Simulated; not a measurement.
# CH6AlBSi: geometry optimisation

The task: find the minimum of CH6AlBSi nearest to the start.

Computed with an electronic-structure code. Level: RKS PBE0-D4/def2-SVP.

### Step 1. Starting geometry

SMILES `[BH]1C[SiH2][AlH]1`, 10 atoms, charge 0, spin multiplicity 1.

Atoms are counted from 1 here; the program's logs count them from 0.

Bond lengths: B1–C2 1.545 Å, B1–Si3 2.179 Å, B1–Al4 1.987 Å, B1–H5 1.247 Å, C2–Si3 1.959 Å, C2–H6 1.105 Å, C2–H7 1.104 Å, Si3–Al4 2.550 Å, Si3–H8 1.506 Å, Si3–H9 1.501 Å, Al4–H10 1.593 Å. Angles: C2–B1–Si3 60.7°, C2–B1–Al4 130.7°, C2–B1–H5 118.7°, Si3–B1–Al4 75.3°, Si3–B1–H5 100.6°, Al4–B1–H5 88.9°, B1–C2–Si3 75.9°, B1–C2–H6 118.6°, B1–C2–H7 120.2°, Si3–C2–H6 113.1°, Si3–C2–H7 110.2°, H6–C2–H7 112.8°, B1–Si3–C2 43.4°, B1–Si3–Al4 48.9°, B1–Si3–H8 121.9°, B1–Si3–H9 124.8°, C2–Si3–Al4 90.0°, C2–Si3–H8 106.8° and more.

Geometry (Å):

```csv
atom,x (Å),y (Å),z (Å)
B1,0.42014,1.04020,0.13803
C2,0.82949,-0.05299,1.14990
Si3,-0.45092,-0.95021,-0.03118
Al4,-0.15110,0.90007,-1.76003
H5,-0.60023,1.71895,0.37066
H6,0.47214,0.03022,2.19250
H7,1.81977,-0.53518,1.07501
H8,0.28617,-2.08754,-0.68755
H9,-1.68598,-1.40967,0.68847
H10,-0.85637,1.29495,-3.13281
```

### Step 2. Relaxation

Contents of input.yaml:

```yaml
crystal:
  periodic: [false, false, false]
  atoms:
    - { symbol: B, position_ang: [0.420139, 1.040199, 0.138027] }
    - { symbol: C, position_ang: [0.829487, -0.052987, 1.1499] }
    - { symbol: Si, position_ang: [-0.450924, -0.950212, -0.031184] }
    - { symbol: Al, position_ang: [-0.151104, 0.900068, -1.760032] }
    - { symbol: H, position_ang: [-0.600229, 1.718952, 0.370664] }
    - { symbol: H, position_ang: [0.472143, 0.030224, 2.192502] }
    - { symbol: H, position_ang: [1.819768, -0.535177, 1.075013] }
    - { symbol: H, position_ang: [0.286173, -2.087544, -0.687548] }
    - { symbol: H, position_ang: [-1.685981, -1.409674, 0.688466] }
    - { symbol: H, position_ang: [-0.856373, 1.294951, -3.132808] }
basis:
  gaussian: { orbitals: def2-SVP }
hamiltonian:
  xc: pbe0
  dispersion: d4
output:
  forces: true
relax:
  f_tol: 0.003
  max_steps: 120
```

Started as:

```console
> dft run input.yaml --threads 1 --pin off --max-ram 2560MiB --backend cpu --events-out ev --progress --plain --runs-dir out
```

Output (excerpt; [...] marks lines left out):

```text
Warning: RAYON_NUM_THREADS=1 ignored (pool sized by the plan → 1); use --threads N
[...]
Functional definition: PBE0
[...]
998 factors; integrals over basis functions are off by at most 3.6e-4 eV
[...]
mean field -16269.28401358 eV, -597.8851597823 hartree, gradient 1.9e-5 eV, S^2 0.000000; 0 other end points of the search recorded, 0 dependent functions left out
[...]
reference -16269.28404397 eV, -597.8851608990 hartree; 22, 22 occupied and 72, 72 virtual orbitals, 998 factors
relax step   1: F+E_penalty+E_count = -16269.47335751 eV  Δ(F+E_penalty+E_count) = +0.000e0 eV  max|allowed force component| = 2.592e-1 eV/Å  Δτ_max = 0.0000 Å  (27 SCF iters, accepted)
[...]
relax step   3: F+E_penalty+E_count = -16269.48456153 eV  Δ(F+E_penalty+E_count) = -1.291e-3 eV  max|allowed force component| = 2.340e-2 eV/Å  Δτ_max = 0.0168 Å  (31 SCF iters, accepted)
[...]
relax step   5: F+E_penalty+E_count = -16269.48435303 eV  Δ(F+E_penalty+E_count) = +3.378e-4 eV  max|allowed force component| = 4.172e-2 eV/Å  Δτ_max = 0.0176 Å  (31 SCF iters, rejected (line search))
[...]
relax step   7: F+E_penalty+E_count = -16269.48480065 eV  Δ(F+E_penalty+E_count) = -2.290e-5 eV  max|allowed force component| = 8.656e-3 eV/Å  Δτ_max = 0.0061 Å  (24 SCF iters, accepted)
[...]
relax step   9: F+E_penalty+E_count = -16269.48482596 eV  Δ(F+E_penalty+E_count) = -2.531e-5 eV  max|allowed force component| = 4.032e-3 eV/Å  Δτ_max = 0.0089 Å  (24 SCF iters, accepted)
[...]
relax step  11: F+E_penalty+E_count = -16269.48482891 eV  Δ(F+E_penalty+E_count) = -1.878e-6 eV  max|allowed force component| = 1.228e-3 eV/Å  Δτ_max = 0.0007 Å  (20 SCF iters, accepted)
998 factors; integrals over basis functions are off by at most 3.4e-4 eV
mean field -16269.29505980 eV, -597.8855657232 hartree, gradient 1.7e-5 eV, S^2 0.000000; 1 other end points of the search recorded, 0 dependent functions left out
[...]
reference -16269.29509008 eV, -597.8855668360 hartree; 22, 22 occupied and 72, 72 virtual orbitals, 998 factors
Total energy: -16269.48485920 eV, -597.8925407225 hartree
Atom 0 at     0.404309     1.053978     0.145111 Å, force     0.000074     0.000018     0.000702 eV/Å
Atom 1 at     0.826534    -0.048209     1.132434 Å, force    -0.000875    -0.001205    -0.000385 eV/Å
Atom 2 at    -0.452059    -0.949481    -0.025712 Å, force     0.001228     0.000890     0.000510 eV/Å
Atom 3 at    -0.171320     0.892904    -1.744755 Å, force    -0.000743     0.000053    -0.000608 eV/Å
Atom 4 at    -0.617115     1.700503     0.415221 Å, force     0.000096     0.000090    -0.000080 eV/Å
Atom 5 at     0.492048     0.026574     2.174822 Å, force     0.000131     0.000190     0.000214 eV/Å
Atom 6 at     1.810106    -0.523079     1.036850 Å, force     0.000072     0.000044     0.000113 eV/Å
Atom 7 at     0.273348    -2.085010    -0.674828 Å, force     0.000133    -0.000314    -0.000049 eV/Å
Atom 8 at    -1.681984    -1.397944     0.686361 Å, force    -0.000109     0.000183    -0.000034 eV/Å
Atom 9 at    -0.800768     1.278564    -3.142503 Å, force    -0.000009     0.000050    -0.000384 eV/Å
Dipole moment:    -0.029471    -0.026829    -0.203468 e Å
```

Run time: 51 s. Hardware: 1 thread of Arm Neoverse V2, shared host; peak memory 0.19 GiB.

Energy and force along the way:

```csv
step,energy from step 1 (eV),largest force component (eV/Å)
1,0.0000,0.2592
2,-0.0099,0.0608
3,-0.0112,0.0234
4,-0.0113,0.0244
5,-0.0110,0.0417
6,-0.0114,0.0092
7,-0.0114,0.0087
8,-0.0105,0.0776
9,-0.0115,0.0040
10,-0.0115,0.0050
11,-0.0115,0.0012
```

Bond lengths before and after, largest changes first:

```csv
bond,before (Å),after (Å),change (Å)
Si3–Al4,2.550,2.535,-0.015
C2–Si3,1.959,1.946,-0.013
Al4–H10,1.593,1.581,-0.012
Si3–H9,1.501,1.490,-0.011
Si3–H8,1.506,1.496,-0.010
B1–H5,1.247,1.239,-0.009
C2–H6,1.105,1.097,-0.008
C2–H7,1.104,1.096,-0.008
```

### Step 3. What came out

| quantity | value |
| --- | --- |
| energy gained | 0.0115 eV |
| root mean square move | 0.032 Å |
| dipole moment | 1.00 D |

In words: Bond lengths: B1–C2 1.539 Å, B1–Si3 2.185 Å, B1–Al4 1.982 Å, B1–H5 1.239 Å, C2–Si3 1.946 Å, C2–H6 1.097 Å, C2–H7 1.096 Å, Si3–Al4 2.535 Å, Si3–H8 1.496 Å, Si3–H9 1.490 Å, Al4–H10 1.581 Å. Angles: C2–B1–Si3 60.1°, C2–B1–Al4 129.3°, C2–B1–H5 117.4°, Si3–B1–Al4 74.8°, Si3–B1–H5 99.9°, Al4–B1–H5 90.6°, B1–C2–Si3 76.7°, B1–C2–H6 118.5°, B1–C2–H7 120.0°, Si3–C2–H6 113.4°, Si3–C2–H7 109.7°, H6–C2–H7 112.7°, B1–Si3–C2 43.2°, B1–Si3–Al4 49.0°, B1–Si3–H8 122.7°, B1–Si3–H9 124.2°, C2–Si3–Al4 89.7°, C2–Si3–H8 106.9° and more. No frequencies were computed here.
